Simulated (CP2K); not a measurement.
# CH3F3Si (SiMeF3): MNDOD

Aim: the energy difference between two shapes of CH3F3Si (SiMeF3) at MNDOD, from 2 runs. 

The calculation is run with CP2K 2026.2.

6 further runs of the same task are left out: 3 that didn't finish, 3 set aside as unsound or not needed.

**1. The structure to begin with**

CH3F3Si has 8 atoms, charge 0, and is taken as a singlet. As SMILES, `C[Si](F)(F)F`. The coordinates come from a GFN2-xTB relaxation.

Bond lengths: Si1–C2 1.870 Å, Si1–F6 1.587 Å, Si1–F7 1.587 Å, Si1–F8 1.587 Å, C2–H3 1.086 Å, C2–H4 1.087 Å, C2–H5 1.087 Å. Some angles: C2–Si1–F6 114.4°, C2–Si1–F7 114.2°, C2–Si1–F8 114.4°, F6–Si1–F7 104.3°, F6–Si1–F8 104.0°, F7–Si1–F8 104.3°, Si1–C2–H3 111.3°, Si1–C2–H4 111.3°, Si1–C2–H5 111.3°, H3–C2–H4 107.6°.

**2. Energy and forces at MNDOD**

The input, molecule.inp:

```
&GLOBAL
  PROJECT_NAME molecule
  RUN_TYPE ENERGY_FORCE
  PRINT_LEVEL MEDIUM
&END GLOBAL

&FORCE_EVAL
  METHOD Quickstep
  &DFT
    &QS
      METHOD MNDOD
      EPS_DEFAULT 1.0E-10
      &SE
        &COULOMB
          CUTOFF [angstrom] 50
          RC_RANGE [angstrom] 0
        &END COULOMB
        &EXCHANGE
          CUTOFF [angstrom] 50
          RC_RANGE [angstrom] 0
        &END EXCHANGE
      &END SE
    &END QS
    &POISSON
      PERIODIC NONE
      POISSON_SOLVER ANALYTIC
    &END POISSON
    &SCF
      SCF_GUESS ATOMIC
      EPS_SCF 1.0E-07
      MAX_SCF 100
      ADDED_MOS 8
      &DIAGONALIZATION
        ALGORITHM STANDARD
      &END DIAGONALIZATION
      &MIXING
        METHOD DIRECT_P_MIXING
        ALPHA 0.4
      &END MIXING
    &END SCF
    ! extra output
    &PRINT
      &MOMENTS
        PERIODIC F
        REFERENCE COM
        MAX_MOMENT 1
      &END MOMENTS
      &MO ON
        ENERGIES T
        OCCUPATION_NUMBERS T
        NDIGITS 6
        &EACH
          QS_SCF 0
        &END EACH
        ADD_LAST NUMERIC
      &END MO
      &HIRSHFELD OFF
      &END HIRSHFELD
    &END PRINT
  &END DFT
  ! structure
  &SUBSYS
    ! vacuum box
    &CELL
      ABC 18.5 18.5 18.9
      PERIODIC NONE
    &END CELL
    &COORD
      Si    -0.001490     0.002900    -0.837970
      C      0.001870    -0.002810     1.032360
      H     -1.008150     0.052670     1.428860
      H      0.557480     0.842940     1.428490
      H      0.458820    -0.908230     1.423800
      F      1.442290    -0.020010    -1.496840
      F     -0.707120     1.269360    -1.483570
      F     -0.743700    -1.236820    -1.495130
    &END COORD
    &TOPOLOGY
      &CENTER_COORDINATES
      &END CENTER_COORDINATES
    &END TOPOLOGY
  &END SUBSYS
  ! extra output
  &PRINT
    &FORCES ON
    &END FORCES
  &END PRINT
&END FORCE_EVAL
```

On the command line:

```bash
$ OMP_NUM_THREADS=1 cp2k.psmp -i molecule.inp -o molecule.out
```

Output:

```text
CP2K| version string:                                       CP2K version 2026.2
[...]
 GLOBAL| Method name                                                        CP2K
[...]
 GLOBAL| Run type                                                   ENERGY_FORCE
[...]
                             - Atoms:                                          8
[...]
                             - Spherical basis functions:                     28
[...]
 Number of electrons:                                                         32
[...]
     1 P_Mix/Diag. 0.40E+00    0.0     0.79279111       -55.8899447712 -5.59E+01
[...]
    15 DIIS/Diag.  0.85E-07    0.0     0.00000008       -62.5366176848 -1.27E-12
  *** SCF run converged in    15 steps ***
  Core-core repulsion energy [eV]:                           2441.50008508266546
  Core Hamiltonian energy [eV]:                             -2877.03890050222071
  Two-electron integral energy [eV]:                        -2532.33818698615096
  Electronic energy [eV]:                                   -4143.20799399529642
  Total energy [eV]:                                        -1701.70790891263096
  Atomic reference energy [eV]:                              1689.42884400520848
  Heat of formation [kcal/mol]:                              -283.16198606347911
[...]
 SE_DIPOLE| Moment [Debye]         -0.00403912       0.00022531      -2.17948902
 SE_DIPOLE| Derivative [a.u.]       0.00000000       0.00000000       0.00000000
 ENERGY| Total FORCE_EVAL ( QS ) energy [hartree]            -62.536617684830553
 FORCES| Atomic forces [hartree/bohr]
 FORCES|   Atom     x               y               z               |f|
 FORCES|      1  2.00384908E-04 -5.84992478E-04  9.80171094E-02   9.80190599E-02
 FORCES|      2  3.41052539E-04 -2.99748534E-04 -1.61232427E-02   1.61296349E-02
 FORCES|      3 -2.27184531E-02  1.24134417E-03  8.31624904E-03   2.42245546E-02
 FORCES|      4  1.23610925E-02  1.89061286E-02  8.25656580E-03   2.40501390E-02
 FORCES|      5  1.01131493E-02 -1.99281996E-02  8.00944137E-03   2.37394203E-02
 FORCES|      6  1.00822986E-01 -1.36771682E-03 -3.57438365E-02   1.06980218E-01
 FORCES|      7 -4.91569165E-02  8.83305079E-02 -3.51271255E-02   1.07016802E-01
 FORCES|      8 -5.19632959E-02 -8.62973233E-02 -3.56051609E-02   1.06841657E-01
 FORCES| Sum     8.32667268E-17  7.49400542E-16  1.11022302E-16
 FORCES| Total atomic force                                       7.62142028E-16
[...]
```

Run time: 0.84 s. Hardware: 1 thread of Intel Xeon 6975P-C (Granite Rapids), shared host; peak memory 0.19 GiB.

**3. The distorted shape, same level**

The input, qs.inp:

```
&GLOBAL
  PROJECT qs
  RUN_TYPE ENERGY_FORCE
  PRINT_LEVEL MEDIUM
&END GLOBAL

&FORCE_EVAL
  METHOD QS
  &DFT
    &QS
      METHOD MNDOD
      EPS_DEFAULT 1.0E-10
      &SE
        &COULOMB
          CUTOFF [angstrom] 50
          RC_RANGE [angstrom] 0
        &END COULOMB
        &EXCHANGE
          CUTOFF [angstrom] 50
          RC_RANGE [angstrom] 0
        &END EXCHANGE
      &END SE
    &END QS
    # isolated system
    &POISSON
      PERIODIC NONE
      POISSON_SOLVER ANALYTIC
    &END POISSON
    &SCF
      SCF_GUESS ATOMIC
      EPS_SCF 1.0E-07
      MAX_SCF 100
      ADDED_MOS 8
      &DIAGONALIZATION
        ALGORITHM STANDARD
      &END DIAGONALIZATION
      &MIXING
        METHOD DIRECT_P_MIXING
        ALPHA 0.4
      &END MIXING
    &END SCF
    &PRINT
      &MOMENTS
        PERIODIC F
        REFERENCE COM
        MAX_MOMENT 1
      &END MOMENTS
      &MO ON
        ENERGIES T
        OCCUPATION_NUMBERS T
        NDIGITS 6
        &EACH
          QS_SCF 0
        &END EACH
        ADD_LAST NUMERIC
      &END MO
      &HIRSHFELD OFF
      &END HIRSHFELD
    &END PRINT
  &END DFT
  # structure
  &SUBSYS
    &CELL
      ABC 18.4 18.6 19
      PERIODIC NONE
    &END CELL
    &COORD
      Si    -0.005007    -0.019994    -0.875388
      C      0.008193     0.019501     1.034355
      H     -0.995065     0.048849     1.453471
      H      0.576879     0.831544     1.423933
      H      0.474757    -0.911419     1.409589
      F      1.424413    -0.029993    -1.435102
      F     -0.710031     1.316271    -1.479943
      F     -0.751900    -1.238563    -1.517666
    &END COORD
    &TOPOLOGY
      &CENTER_COORDINATES
      &END CENTER_COORDINATES
    &END TOPOLOGY
  &END SUBSYS
  &PRINT
    &FORCES ON
    &END FORCES
  &END PRINT
&END FORCE_EVAL
```

On the command line:

```bash
$ OMP_NUM_THREADS=1 cp2k.psmp -i qs.inp -o qs.out
```

Output:

```text
CP2K| version string:                                       CP2K version 2026.2
[...]
 GLOBAL| Method name                                                        CP2K
[...]
 GLOBAL| Run type                                                   ENERGY_FORCE
[...]
                             - Atoms:                                          8
[...]
                             - Spherical basis functions:                     28
[...]
 Number of electrons:                                                         32
[...]
     1 P_Mix/Diag. 0.40E+00    0.0     0.78965606       -55.8612871718 -5.59E+01
[...]
    17 DIIS/Diag.  0.27E-07    0.0     0.00000005       -62.5256681631 -7.11E-15
  *** SCF run converged in    17 steps ***
  Core-core repulsion energy [eV]:                           2439.18442117935092
  Core Hamiltonian energy [eV]:                             -2875.44357657438059
  Two-electron integral energy [eV]:                        -2530.30160375915193
  Electronic energy [eV]:                                   -4140.59437845395678
  Total energy [eV]:                                        -1701.40995727460563
  Atomic reference energy [eV]:                              1689.42884400520848
  Heat of formation [kcal/mol]:                              -276.29105751882543
[...]
 SE_DIPOLE| Moment [Debye]         -0.20391232       0.40457038      -1.68099795
 SE_DIPOLE| Derivative [a.u.]       0.00000000       0.00000000       0.00000000
 ENERGY| Total FORCE_EVAL ( QS ) energy [hartree]            -62.525668163130518
 FORCES| Atomic forces [hartree/bohr]
 FORCES|   Atom     x               y               z               |f|
 FORCES|      1 -6.86985346E-02  5.54254462E-02  1.32203872E-01   1.58963305E-01
 FORCES|      2 -6.23498547E-03 -3.02125910E-02 -2.75472740E-02   4.13585300E-02
 FORCES|      3 -2.01438910E-02  3.04132257E-03  6.52952672E-03   2.13930060E-02
 FORCES|      4  1.91610403E-02  3.16614097E-02  1.18407477E-02   3.88560631E-02
 FORCES|      5  4.50943919E-03 -8.63044624E-03  3.05212270E-03   1.02046606E-02
 FORCES|      6  1.64580373E-01 -1.55103302E-03 -6.09827863E-02   1.75522092E-01
 FORCES|      7 -2.92120287E-02  5.06917376E-02 -1.93633806E-02   6.16273916E-02
 FORCES|      8 -6.39614123E-02 -1.00425846E-01 -4.57328278E-02   1.27545695E-01
 FORCES| Sum    -1.66533454E-16  1.49880108E-15 -1.11022302E-16
 FORCES| Total atomic force                                       1.51210583E-15
[...]
```

Run time: 0.84 s. Hardware: 1 thread of Intel Xeon 6975P-C (Granite Rapids), shared host; peak memory 0.19 GiB.

**4. Results**

At MNDOD:

```
                                                  quantity            value
                                 first shape: total energy     -62.53662 Eh
                                first shape: dipole moment           2.18 D
                                  first shape: HOMO energy        -13.51 eV
                                  first shape: LUMO energy          1.23 eV
                                first shape: HOMO–LUMO gap         14.74 eV
    first shape: heat of formation at this unrelaxed shape  -283.2 kcal/mol
                     first shape: largest force on an atom       5.503 eV/Å
                             distorted shape: total energy     -62.52567 Eh
                            distorted shape: dipole moment           1.74 D
                              distorted shape: HOMO energy        -13.19 eV
                              distorted shape: LUMO energy          1.23 eV
                            distorted shape: HOMO–LUMO gap         14.42 eV
distorted shape: heat of formation at this unrelaxed shape  -276.3 kcal/mol
                 distorted shape: largest force on an atom       9.026 eV/Å
                    energy change with the atoms displaced         0.298 eV
```

In words: With the atoms displaced the energy rises by 0.30 eV (6.9 kcal/mol). The first shape isn't relaxed at this level, so the change isn't measured from a minimum. The largest force (first shape) is 5.50 eV/Å: the shape isn't a stationary point for this species at this level.
